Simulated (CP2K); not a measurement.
# CH3BrMg (SMILES [CH3][Mg][Br]): PM6

What is the vertical ionisation energy of CH3BrMg at PM6? 

The calculation is run with CP2K 2026.2.

## (1) The system as given

CH3BrMg has 6 atoms, charge 0, and is taken as a singlet. As SMILES, `[CH3][Mg][Br]`. Geometry: relaxed at PBE0-D4/def2-TZVP.

Bond lengths: C1–Mg2 2.067 Å, Mg2–Br3 2.345 Å, C1–H4 1.094 Å, C1–H5 1.094 Å, C1–H6 1.094 Å. Angles: C1–Mg2–Br3 180.0°, Mg2–C1–H4 111.4°, Mg2–C1–H5 111.4°, Mg2–C1–H6 111.4°, H4–C1–H5 107.5°, H4–C1–H6 107.5°, H5–C1–H6 107.5°.

## (2) The energy at PM6

molecule.xyz

```xyz
6

C     -0.585100     0.487000    -0.428300
Mg     0.805100    -0.681600     0.559300
Br     2.382500    -2.007200     1.679800
H     -1.483300    -0.085400    -0.676800
H     -0.180100     0.884800    -1.363200
H     -0.897100     1.338500     0.183000
```

gas.inp

```
&GLOBAL
    PROJECT_NAME gas
    RUN_TYPE ENERGY
    PRINT_LEVEL MEDIUM
&END GLOBAL

&FORCE_EVAL
    METHOD Quickstep
    &DFT
        CHARGE 0
        MULTIPLICITY 1
        &QS
            METHOD PM6
            EPS_DEFAULT 1.0E-10
            &SE
                &COULOMB
                    CUTOFF [angstrom] 50
                    RC_RANGE [angstrom] 0
                &END COULOMB
                &EXCHANGE
                    CUTOFF [angstrom] 50
                    RC_RANGE [angstrom] 0
                &END EXCHANGE
            &END SE
        &END QS
        &POISSON
            PERIODIC NONE
            POISSON_SOLVER ANALYTIC
        &END POISSON
        &SCF
            SCF_GUESS ATOMIC
            EPS_SCF 1.0E-06
            MAX_SCF 80
            &DIAGONALIZATION
                ALGORITHM STANDARD
            &END DIAGONALIZATION
            &MIXING
                METHOD DIRECT_P_MIXING
                ALPHA 0.4
            &END MIXING
        &END SCF
        &PRINT
            &MOMENTS
                PERIODIC F
                REFERENCE COM
                MAX_MOMENT 1
            &END MOMENTS
            &MO ON
                ENERGIES T
                OCCUPATION_NUMBERS T
                NDIGITS 6
                &EACH
                    QS_SCF 0
                &END EACH
                ADD_LAST NUMERIC
            &END MO
            &HIRSHFELD OFF
            &END HIRSHFELD
        &END PRINT
    &END DFT
    &SUBSYS
        &CELL
            ABC [angstrom] 15.9 15.3 15
            PERIODIC NONE
        &END CELL
        &TOPOLOGY
            COORD_FILE_NAME molecule.xyz
            COORD_FILE_FORMAT XYZ
            &CENTER_COORDINATES
            &END CENTER_COORDINATES
        &END TOPOLOGY
    &END SUBSYS
&END FORCE_EVAL
```

Started as:

```
$ OMP_NUM_THREADS=1 cp2k.psmp gas.inp > gas.out
```

Log (excerpt; [...] marks lines left out):

```text
CP2K| version string:                                       CP2K version 2026.2
[...]
 GLOBAL| Method name                                                        CP2K
[...]
 GLOBAL| Run type                                                         ENERGY
[...]
                             - Atoms:                                          6
[...]
                             - Spherical basis functions:                     20
[...]
 Number of electrons:                                                         16
[...]
     1 P_Mix/Diag. 0.40E+00    0.0     0.76407093       -12.1322130899 -1.21E+01
[...]
    16 DIIS/Diag.  0.12E-06    0.0     0.00000023       -15.2957240012 -1.04E-11
  *** SCF run converged in    16 steps ***
  Core-core repulsion energy [eV]:                            439.48983432206711
  Core Hamiltonian energy [eV]:                              -657.72398887679071
  Two-electron integral energy [eV]:                         -395.96732521294058
  Electronic energy [eV]:                                    -855.70765148326097
  Total energy [eV]:                                         -416.21781716119392
  Atomic reference energy [eV]:                               414.80234491017393
  Heat of formation [kcal/mol]:                               -32.64156813555821
[...]
 SE_DIPOLE| Moment [Debye]          1.81258741      -1.52295637       1.28755632
 SE_DIPOLE| Derivative [a.u.]       0.00000000       0.00000000       0.00000000
 ENERGY| Total FORCE_EVAL ( QS ) energy [hartree]            -15.295724001222034
[...]
```

It took 1.3 s on 1 thread of AMD EPYC 7R43 (Zen 3), shared host; peak memory 0.18 GiB.

## (3) The doublet cation

molecule.xyz is that of step 2.

job.inp

```
&GLOBAL
    PROJECT_NAME job
    RUN_TYPE ENERGY
    PRINT_LEVEL MEDIUM
&END GLOBAL

&FORCE_EVAL
    METHOD QS
    &DFT
        CHARGE 1
        MULTIPLICITY 2
        UKS T
        &QS
            METHOD PM6
            EPS_DEFAULT 1.0E-10
            &SE
                &COULOMB
                    CUTOFF [angstrom] 50
                    RC_RANGE [angstrom] 0
                &END COULOMB
                &EXCHANGE
                    CUTOFF [angstrom] 50
                    RC_RANGE [angstrom] 0
                &END EXCHANGE
            &END SE
        &END QS
        &POISSON
            PERIODIC NONE
            POISSON_SOLVER ANALYTIC
        &END POISSON
        &SCF
            SCF_GUESS ATOMIC
            EPS_SCF 1.0E-06
            MAX_SCF 40
            &OT ON
                MINIMIZER DIIS
                PRECONDITIONER FULL_ALL
            &END OT
            &OUTER_SCF
                EPS_SCF 1.0E-06
                MAX_SCF 10
            &END OUTER_SCF
        &END SCF
        &PRINT
            &MOMENTS
                PERIODIC F
                REFERENCE COM
                MAX_MOMENT 1
            &END MOMENTS
            &MO_CUBES
                NLUMO 5
                NHOMO -1
                WRITE_CUBE F
            &END MO_CUBES
            &HIRSHFELD OFF
            &END HIRSHFELD
        &END PRINT
    &END DFT
    &SUBSYS
        &CELL
            ABC [angstrom] 15.9 15.3 15
            PERIODIC NONE
        &END CELL
        &TOPOLOGY
            COORD_FILE_NAME molecule.xyz
            COORD_FILE_FORMAT XYZ
            &CENTER_COORDINATES
            &END CENTER_COORDINATES
        &END TOPOLOGY
    &END SUBSYS
&END FORCE_EVAL
```

Started as:

```
$ OMP_NUM_THREADS=1 cp2k.psmp -i job.inp -o job.out
```

Log (excerpt; [...] marks lines left out):

```text
CP2K| version string:                                       CP2K version 2026.2
[...]
 GLOBAL| Method name                                                        CP2K
[...]
 GLOBAL| Run type                                                         ENERGY
[...]
                             - Atoms:                                          6
[...]
                             - Spherical basis functions:                     20
[...]
 Number of electrons:                                                          8
[...]
     1 OT DIIS     0.15E+00    0.0     0.16623660       -12.9504029796 -1.30E+01
[...]
     7 OT DIIS     0.15E+00    0.0     0.00000081       -14.9488092618 -3.52E-10
  *** SCF run converged in     7 steps ***
  Core-core repulsion energy [eV]:                            439.48983432206711
  Core Hamiltonian energy [eV]:                              -627.45379984896863
  Two-electron integral energy [eV]:                         -437.62764298679684
  Electronic energy [eV]:                                    -846.26762134236697
  Total energy [eV]:                                         -406.77778702029991
  Atomic reference energy [eV]:                               414.80234491017393
  Heat of formation [kcal/mol]:                               185.05071571081507
[...]
 SE_DIPOLE| Moment [Debye]          7.17639917      -6.03104289       5.09791089
 SE_DIPOLE| Derivative [a.u.]       0.00000000       0.00000000       0.00000000
 *** WARNING in qs_scf_post_se.F:140 :: Printing of MO cube files not ***
 *** implemented for Semi-Empirical method.                           ***
 ENERGY| Total FORCE_EVAL ( QS ) energy [hartree]            -14.948809261763845
[...]
```

Wall time 2.6 s (1 thread of AMD EPYC 7R43 (Zen 3), shared host); peak memory 0.18 GiB.

## (4) Outcome

Level: PM6.

| quantity | value |
| --- | --- |
| singlet CH3BrMg: total energy | -15.29572 Eh |
| singlet CH3BrMg: dipole moment | 2.69 D |
| singlet CH3BrMg: HOMO energy | -9.81 eV |
| singlet CH3BrMg: heat of formation | -32.6 kcal/mol |
| doublet cation: total energy | -14.94881 Eh |
| doublet cation: heat of formation | 185.1 kcal/mol |
| vertical ionisation energy (to the doublet cation) | 9.440 eV |

What this shows: Removing an electron at fixed nuclei costs 9.44 eV (218 kcal/mol). Mulliken charges (singlet CH3BrMg) run from -0.74 on C1 to +0.68 on Mg2. Mulliken charges (doublet cation) run from -0.50 on C1 to +0.97 on Mg2.
